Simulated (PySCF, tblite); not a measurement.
# C₄H₁₁BrOSi: geometry, infrared bands and NMR shifts

What infrared bands and NMR shifts should C₄H₁₁BrOSi (`CCO[Si@@H](Br)CC`) show?

Programs: tblite 0.8.0 and PySCF 2.14.0, with density-fitted response routines of our own. Each step states its level of theory. These are calculated values for one molecule in the gas phase, unless marked as measured. Atoms count from 0, in the outputs and in this text.

## 1. The molecule as given

18 atoms, charge 0, multiplicity 1; geometry from: force field or distance geometry start.

Bonds of the start (Å): C0–C1 1.53, C1–O2 1.36, O2–Si3 1.72, Si3–Br4 2.25, Si3–C5 1.87, C5–C6 1.50, C0–H7 1.11, C0–H8 1.11, C0–H9 1.12, C1–H10 1.13, C1–H11 1.12, Si3–H12 1.46, C5–H13 1.12, C5–H14 1.13, C6–H15 1.11, C6–H16 1.11, C6–H17 1.11.

## 2. Optimising the geometry with GFN2-xTB

What the job is given:

```
{"job": {"kind": "relax", "xc": "GFN2-xTB", "basis": "xTB"}, "charge": 0, "multiplicity": 1}
C      3.195700     0.221900    -0.034000
C      1.804500    -0.392800     0.090100
O      1.039400    -0.053100    -0.978700
Si    -0.552500    -0.697000    -0.935500
Br    -0.797200    -1.990300     0.893400
C     -1.735300     0.744200    -0.843300
C     -2.976300     0.410800    -0.074100
H      3.913300    -0.142600     0.731400
H      3.120600     1.331200    -0.024600
H      3.547100    -0.069300    -1.055100
H      1.909600    -1.519600     0.098200
H      1.317800    -0.088300     1.051800
H     -0.761600    -1.431000    -2.183800
H     -1.989800     1.012400    -1.901600
H     -1.218700     1.660000    -0.419800
H     -3.869500     0.575900    -0.716700
H     -2.916100    -0.653100     0.223600
H     -3.039800     1.087100     0.802300
```

Run with:

```sh
> OMP_NUM_THREADS=1 python probes_run.py task.json out
```

One launch serves the whole session: the jobs run in the order shown.

The program printed:

```text
step      E/eV     max force
  0    -656.30214    3.046
  1    -656.60846    1.163
  2    -656.68761    0.863
  3    -656.73727    0.686
  4    -656.78595    0.459
  5    -656.81188    0.415
  6    -656.84884    0.419
  7    -656.86602    0.392
  8    -656.88057    0.298
  9    -656.89072    0.276
 10    -656.90147    0.260
 11    -656.90993    0.258
 12    -656.91687    0.256
 13    -656.92273    0.167
 14    -656.92743    0.149
 15    -656.93107    0.171
 16    -656.93478    0.175
 17    -656.93893    0.165
 18    -656.94310    0.159
 19    -656.94696    0.144
 20    -656.95073    0.169
 21    -656.95494    0.200
 22    -656.95943    0.166
 23    -656.96262    0.129
 24    -656.96432    0.087
 25    -656.96565    0.114
 26    -656.96710    0.142
 27    -656.96867    0.119
 28    -656.97016    0.091
 29    -656.97160    0.095
 30    -656.97337    0.144
 31    -656.97584    0.158
 32    -656.97867    0.111
 33    -656.98102    0.122
 34    -656.98337    0.134
 35    -656.98682    0.196
 36    -656.99056    0.195
 37    -656.99367    0.142
 38    -656.99633    0.133
 39    -657.00025    0.164
 40    -657.00620    0.239
 41    -656.99942    0.468
 42    -657.01545    0.167
 43    -657.01951    0.151
 44    -657.02582    0.286
 45    -657.03169    0.164
 46    -657.03696    0.158
 47    -657.04987    0.191
 48    -657.05465    0.228
 49    -657.06611    0.244
 50    -657.07653    0.209
 51    -657.08457    0.183
 52    -657.08907    0.170
 53    -657.09403    0.165
 54    -657.09979    0.183
 55    -657.10609    0.168
 56    -657.11030    0.148
 57    -657.11331    0.124
 58    -657.11686    0.126
 59    -657.11995    0.144
 60    -657.12273    0.128
 61    -657.12491    0.114
 62    -657.12739    0.141
 63    -657.13049    0.181
 64    -657.13420    0.162
 65    -657.13710    0.170
 66    -657.14014    0.171
 67    -657.14343    0.151
 68    -657.14683    0.173
 69    -657.14995    0.156
 70    -657.15176    0.109
 71    -657.15290    0.078
 72    -657.15369    0.083
 73    -657.15472    0.063
 74    -657.15544    0.064
 75    -657.15605    0.048
 76    -657.15663    0.052
 77    -657.15737    0.060
 78    -657.15821    0.060
 79    -657.15892    0.042
 80    -657.15935    0.043
 81    -657.15964    0.043
 82    -657.15991    0.034
 83    -657.16021    0.038
 84    -657.16052    0.040
 85    -657.16075    0.027
 86    -657.16088    0.021
 87    -657.16096    0.018
 88    -657.16103    0.016
 89    -657.16111    0.017
 90    -657.16119    0.021
 91    -657.16127    0.018
 92    -657.16134    0.020
 93    -657.16142    0.021
 94    -657.16151    0.021
 95    -657.16161    0.027
 96    -657.16170    0.021
 97    -657.16178    0.019
 98    -657.16185    0.026
 99    -657.16196    0.033
100    -657.16209    0.039
101    -657.16223    0.029
102    -657.16235    0.031
103    -657.16249    0.034
104    -657.16271    0.049
105    -657.16309    0.074
106    -657.16362    0.082
107    -657.16415    0.059
108    -657.16464    0.064
109    -657.16529    0.078
110    -657.16635    0.122
111    -657.16795    0.159
112    -657.16798    0.188
113    -657.17067    0.081
114    -657.17173    0.072
115    -657.17285    0.068
116    -657.17368    0.099
117    -657.17504    0.093
118    -657.17583    0.111
119    -657.17641    0.065
120    -657.17694    0.060
121    -657.17763    0.064
122    -657.17840    0.069
123    -657.17938    0.074
124    -657.18068    0.059
125    -657.18109    0.130
126    -657.18247    0.066
127    -657.18287    0.043
128    -657.18316    0.045
129    -657.18355    0.037
130    -657.18471    0.056
131    -657.18551    0.086
132    -657.18650    0.106
133    -657.18732    0.110
134    -657.18941    0.101
135    -657.19183    0.114
136    -657.19447    0.287
137    -657.19190    0.306
138    -657.19982    0.117
139    -657.20144    0.130
140    -657.20303    0.116
141    -657.20551    0.092
142    -657.20667    0.087
143    -657.20842    0.080
144    -657.21150    0.085
145    -657.21307    0.106
146    -657.21363    0.102
147    -657.21443    0.043
148    -657.21481    0.034
149    -657.21512    0.032
150    -657.21531    0.026
151    -657.21549    0.028
152    -657.21563    0.028
153    -657.21578    0.030
154    -657.21592    0.028
155    -657.21604    0.026
156    -657.21613    0.021
157    -657.21619    0.021
158    -657.21625    0.022
159    -657.21633    0.022
160    -657.21640    0.020
161    -657.21650    0.020
162    -657.21659    0.019
163    -657.21673    0.025
164    -657.21692    0.028
165    -657.21719    0.039
166    -657.21752    0.053
167    -657.21799    0.063
168    -657.21871    0.067
169    -657.21972    0.072
170    -657.22089    0.066
171    -657.22203    0.083
172    -657.22294    0.119
173    -657.22307    0.117
174    -657.22415    0.070
175    -657.22459    0.106
176    -657.22544    0.075
177    -657.22647    0.090
178    -657.22709    0.094
179    -657.22875    0.099
180    -657.23049    0.100
181    -657.23168    0.118
182    -657.23401    0.140
183    -657.23608    0.111
184    -657.23824    0.228
185    -657.23961    0.188
186    -657.24236    0.090
187    -657.24353    0.102
188    -657.24430    0.127
189    -657.24555    0.079
190    -657.24618    0.071
191    -657.24717    0.070
192    -657.24829    0.075
193    -657.24908    0.077
194    -657.25016    0.084
195    -657.25149    0.097
196    -657.25241    0.070
197    -657.25339    0.077
198    -657.25436    0.062
199    -657.25513    0.140
200    -657.25644    0.073
201    -657.25751    0.056
202    -657.25840    0.079
203    -657.25910    0.082
204    -657.25983    0.072
205    -657.26051    0.076
206    -657.26111    0.083
207    -657.26208    0.065
208    -657.26297    0.071
209    -657.26371    0.073
210    -657.26438    0.052
211    -657.26471    0.045
212    -657.26493    0.049
213    -657.26515    0.035
214    -657.26535    0.029
215    -657.26548    0.028
216    -657.26564    0.038
217    -657.26577    0.028
218    -657.26586    0.021
219    -657.26593    0.023
220    -657.26600    0.018
221    -657.26605    0.016
222    -657.26608    0.014
223    -657.26611    0.013
224    -657.26614    0.015
225    -657.26616    0.012
226    -657.26618    0.009
```

Along the way: (not every step is listed)

| step | energy from step 0 (eV) | largest force (eV/Å) |
| --- | --- | --- |
| 0 | 0.0000 | 3.0460 |
| 1 | -0.3063 | 1.1626 |
| 2 | -0.3855 | 0.8631 |
| 3 | -0.4351 | 0.6863 |
| 4 | -0.4838 | 0.4594 |
| 5 | -0.5097 | 0.4155 |
| 6 | -0.5467 | 0.4188 |
| 7 | -0.5639 | 0.3917 |
| 8 | -0.5784 | 0.2979 |
| 29 | -0.6695 | 0.0953 |
| 50 | -0.7744 | 0.2088 |
| 71 | -0.8508 | 0.0777 |
| 92 | -0.8592 | 0.0199 |
| 113 | -0.8685 | 0.0807 |
| 134 | -0.8873 | 0.1011 |
| 155 | -0.9139 | 0.0264 |
| 176 | -0.9233 | 0.0753 |
| 197 | -0.9512 | 0.0765 |
| 218 | -0.9637 | 0.0211 |
| 221 | -0.9639 | 0.0163 |
| 222 | -0.9639 | 0.0141 |
| 223 | -0.9640 | 0.0132 |
| 224 | -0.9640 | 0.0150 |
| 225 | -0.9640 | 0.0115 |
| 226 | -0.9640 | 0.0088 |

Distances of close pairs at the start and the end, largest changes first:

| bond | before (Å) | after (Å) | change (Å) |
| --- | --- | --- | --- |
| O2–Si3 | 1.718 | 1.609 | -0.109 |
| C1–O2 | 1.358 | 1.402 | +0.045 |
| C5–H14 | 1.134 | 1.092 | -0.041 |
| C1–H10 | 1.132 | 1.097 | -0.035 |
| C0–H9 | 1.118 | 1.088 | -0.031 |
| C5–H13 | 1.121 | 1.090 | -0.031 |
| Si3–Br4 | 2.253 | 2.225 | -0.028 |
| C1–H11 | 1.120 | 1.094 | -0.026 |

The next job starts from the end point, and lists it.

## 3. Infrared spectrum with GFN2-xTB

What the job is given:

```
{"job": {"kind": "ir", "xc": "GFN2-xTB", "basis": "xTB"}, "charge": 0, "multiplicity": 1}
C      2.976881    -0.346250    -0.618111
C      2.141262     0.003583     0.601860
O      0.872532     0.489152     0.253874
Si    -0.371182    -0.269186    -0.428434
Br    -0.697870    -2.181306     0.662103
C     -1.856308     0.867433    -0.195902
C     -3.123685     0.269928    -0.792218
H      3.979920    -0.623442    -0.307881
H      3.035296     0.508182    -1.288119
H      2.530860    -1.181735    -1.152879
H      2.025114    -0.879780     1.241915
H      2.622556     0.797165     1.181610
H     -0.133906    -0.700897    -1.802255
H     -1.653913     1.829662    -0.666833
H     -2.018405     1.068941     0.865233
H     -3.967765     0.944166    -0.659472
H     -3.000258     0.086723    -1.857884
H     -3.369888    -0.676021    -0.313024
```

The program printed:

```text
mode    cm-1     km/mol
  1      33.5      1.40
  2      45.4      0.75
  3      78.7      4.38
  4      98.9      0.40
  5     110.7      2.84
  6     189.0     16.26
  7     216.4      3.84
  8     249.0      5.79
  9     270.0      9.61
 10     314.0      3.41
 11     404.3     26.19
 12     436.8     10.95
 13     674.5     74.19
 14     701.3     98.43
 15     736.5     74.82
 16     757.0    290.75
 17     782.2     99.68
 18     835.1      1.75
 19     982.7     29.41
 20     988.1     34.92
 21    1026.6     12.46
 22    1083.3     25.57
 23    1092.2      4.80
 24    1147.8     54.72
 25    1163.3    226.97
 26    1233.9      5.87
 27    1263.0      1.54
 28    1292.7      6.22
 29    1340.2      4.25
 30    1401.8     13.38
 31    1429.4      1.79
 32    1476.6      4.45
 33    1480.8      5.12
 34    1481.8      2.44
 35    1492.2      1.80
 36    1512.5      2.87
 37    1518.5      4.46
 38    2280.9    229.79
 39    2910.6     36.32
 40    2951.0     30.10
 41    2964.3     32.75
 42    2988.8     19.01
 43    3019.6     48.17
 44    3022.9     48.51
 45    3032.6     23.21
 46    3036.7     42.79
 47    3041.7     15.90
 48    3054.8     17.34
```

The strongest bands and the atoms that carry them (share of the mass-weighted mode):

| cm⁻¹ | km/mol | atoms |
| --- | --- | --- |
| 674 | 74.2 | H12 69 %, H13 12 % |
| 701 | 98.4 | H12 89 % |
| 736 | 74.8 | C5 28 %, Si3 23 %, H14 17 % |
| 757 | 290.8 | H12 24 %, H13 17 %, Si3 15 %, C5 13 % |
| 782 | 99.7 | Si3 40 %, C1 17 %, O2 12 % |
| 1148 | 54.7 | C1 29 %, H10 16 %, H11 13 %, O2 12 % |
| 1163 | 227.0 | O2 40 %, C1 31 % |
| 2281 | 229.8 | H12 97 % |

## 4. Nuclear shieldings: PBE0/pcSseg-1

Settings changed since step 3:

```diff
@@ -1,2 +1,2 @@
-{"job": {"kind": "ir", "xc": "GFN2-xTB", "basis": "xTB"}, "charge": 0, "multiplicity": 1}
+{"job": {"kind": "nmr", "xc": "PBE0", "basis": "pcSseg-1"}, "charge": 0, "multiplicity": 1}
 C      2.976881    -0.346250    -0.618111
```

Method: GIAO PBE0/pcSseg-1 NMR shielding, non-relativistic, gas phase.

The program printed:

```text
coarse grid: 66840 points
cycle   1  E = -3096.8946239211  dE = -5.620e-01  |g| = 9.821e-01  |ddm| = 3.720e+00
cycle   2  E = -3096.7728862029  dE =  1.217e-01  |g| = 1.134e+00  |ddm| = 1.486e+00
cycle   3  E = -3096.9921711890  dE = -2.193e-01  |g| = 2.785e-01  |ddm| = 1.161e+00
cycle   4  E = -3097.0048103289  dE = -1.264e-02  |g| = 6.331e-02  |ddm| = 2.296e-01
cycle   5  E = -3097.0056777404  dE = -8.674e-04  |g| = 1.618e-02  |ddm| = 6.096e-02
cycle   6  E = -3097.0057356849  dE = -5.794e-05  |g| = 2.462e-03  |ddm| = 1.378e-02
cycle   7  E = -3097.0057366676  dE = -9.827e-07  |g| = 1.036e-03  |ddm| = 2.847e-03
final grid: 140136 points
cycle   8  E = -3097.0057138144  dE =  5.646e-08  |g| = 1.245e-03  |ddm| = 2.595e-03
cycle   9  E = -3097.0057136040  dE =  2.104e-07  |g| = 1.538e-03  |ddm| = 2.500e-03
cycle  10  E = -3097.0057142185  dE = -6.145e-07  |g| = 8.837e-05  |ddm| = 1.417e-03
cycle  11  E = -3097.0057142198  dE = -1.349e-09  |g| = 1.180e-05  |ddm| = 7.368e-05
cycle  12  E = -3097.0057142198  dE = -2.728e-11  |g| = 6.708e-06  |ddm| = 1.663e-05
converged SCF energy = -3097.0057142198

GIAO shielding tensors (ppm)
atom      isotropic    diamagn.    paramagn.     s11        s22        s33       span
  0 C      168.021     249.099     -81.078    151.735    167.475    184.854     33.119
  1 C      124.523     241.394    -116.871     93.279    111.785    168.504     75.225
  2 O      264.810     401.013    -136.202    213.595    272.544    308.292     94.697
  3 Si     348.203     881.947    -533.744    299.927    345.056    399.626     99.699
  4 Br    2661.131    3128.277    -467.146   2436.452   2630.409   2916.532    480.080
  5 C      171.966     255.762     -83.797    164.912    170.131    180.853     15.941
  6 C      179.730     245.181     -65.451    173.579    177.505    188.105     14.526
  7 H       30.696      26.906       3.790     26.721     27.226     38.143     11.422
  8 H       30.361      29.638       0.723     26.651     28.357     36.077      9.426
  9 H       30.195      30.527      -0.331     25.579     31.184     33.824      8.245
 10 H       27.311      30.427      -3.116     22.251     28.411     31.272      9.021
 11 H       27.617      29.183      -1.566     22.003     27.052     33.795     11.792
 12 H       25.920      31.343      -5.423     22.742     23.758     31.260      8.518
 13 H       30.643      32.995      -2.353     25.168     29.662     37.098     11.929
 14 H       30.659      33.273      -2.613     26.661     29.455     35.861      9.200
 15 H       30.446      26.654       3.791     25.179     27.511     38.648     13.470
 16 H       30.951      28.650       2.301     26.458     28.788     37.606     11.148
 17 H       30.589      28.982       1.607     24.563     31.803     35.401     10.839
```

Wall time 63 s (1 thread of Arm Neoverse N1, shared host); peak memory 0.86 GiB.

The references, computed at this level on geometries of the same kind, shield at (ppm): 1H TMS 31.72, 13C TMS 186.9, 29Si TMS 349.2, 17O H2O 336.1, 79Br HBr 2622. Their shielding less the atom's gives the shift. The references are single molecules in the gas phase, so shifts against H2O, NH3, PH3, H3PO4 or CFCl3 are not on the usual liquid scales and can be off by tens of ppm. Atoms listed in one row are averaged.

| atoms | environment | σ (ppm) | δ (ppm) | δ scaled to CDCl3 |
| --- | --- | --- | --- | --- |
| C1 | sp3 CH2 bonded to O | 124.5 | 62.4 | 59.0 |
| C0 | methyl carbon | 168.0 | 18.9 | 16.5 |
| C5 | sp3 CH2 bonded to Si | 172.0 | 15.0 | 12.7 |
| C6 | methyl carbon | 179.7 | 7.2 | 5.1 |
| H12 | hydrogen on a silicon bonded to C, Br, O | 25.92 | 5.80 | – |
| H10 | hydrogen on an sp3 CH2 bonded to O | 27.31 | 4.41 | 4.26 |
| H11 | hydrogen on an sp3 CH2 bonded to O | 27.62 | 4.10 | 3.97 |
| H7, H8, H9 | hydrogen on a methyl carbon | 30.42 | 1.30 | 1.33 |
| H13 | hydrogen on an sp3 CH2 bonded to Si | 30.64 | 1.07 | 1.12 |
| H14 | hydrogen on an sp3 CH2 bonded to Si | 30.66 | 1.06 | 1.10 |
| H15, H16, H17 | hydrogen on a methyl carbon | 30.66 | 1.06 | 1.10 |
| O2 | oxygen bonded to C, Si | 264.8 | 71.3 | – |
| Si3 | silicon bonded to C, Br, O, H | 348.2 | 1.0 | – |
| Br4 | bromine bonded to Si | 2661 | -39 | – |

The scaled column applies a straight-line fit of computed shieldings to shifts measured in CDCl3, with any fitted terms for Cl, Br or S neighbours (root-mean-square error 0.16 ppm for H, 1.9 ppm for C).

Charges from the same density, by scheme (e):

| atoms | Mulliken | IAO | Hirshfeld | ESP fit |
| --- | --- | --- | --- | --- |
| C0 | -0.33 | -0.44 | -0.12 | -0.31 |
| C1 | 0.05 | -0.04 | 0.01 | 0.38 |
| O2 | -0.62 | -0.63 | -0.22 | -0.48 |
| Si3 | 1.02 | 1.08 | 0.40 | 0.37 |
| Br4 | -0.41 | -0.30 | -0.12 | -0.18 |
| C5 | -0.57 | -0.55 | -0.16 | 0.01 |
| C6 | -0.31 | -0.41 | -0.12 | -0.25 |

Mayer bond orders: C0–C1 1.06, C1–O2 0.86, O2–Si3 1.03, Si3–Br4 0.86, Si3–C5 0.93, C5–C6 1.05.

## 5. Outcome

```
                                                              quantity                                         value
                             strongest single infrared mode (GFN2-xTB)                          757 cm⁻¹, 291 km/mol
                                          zero-point energy (GFN2-xTB)                                 91.0 kcal/mol
                                13C shifts against TMS (PBE0/pcSseg-1)                     62.4, 18.9, 15.0, 7.2 ppm
1H shifts against TMS (PBE0/pcSseg-1, means over atoms taken as alike)  5.80, 4.41, 4.10, 1.30, 1.07, 1.06, 1.06 ppm
                                17O shifts against H2O (PBE0/pcSseg-1)                                      71.3 ppm
                               29Si shifts against TMS (PBE0/pcSseg-1)                                       1.0 ppm
                               79Br shifts against HBr (PBE0/pcSseg-1)                                       -39 ppm
```

The optimisation took 226 steps and gained 0.964 eV; among the close pairs (by a distance rule), O2–Si3 changed most, from 1.718 to 1.609 Å. No mode is imaginary among the 48: a minimum at this level. The strongest single mode, at 757 cm⁻¹, is spread over several atoms, H12, H13, Si3, C5 among them. Unscaled tight-binding wavenumbers are off by several per cent, some by more. Its intensities can rank the bands wrongly. C1 (sp3 CH2 bonded to O) lies farthest downfield among carbon, at 62.4 ppm; pulled downfield by the heteroatom. At PBE0/pcSseg-1: The widest tensor belongs to Br4: span 480 ppm, with a paramagnetic part of -467 ppm. Spin-orbit coupling is left out, which matters for shieldings and couplings at and beside the heavy atoms.
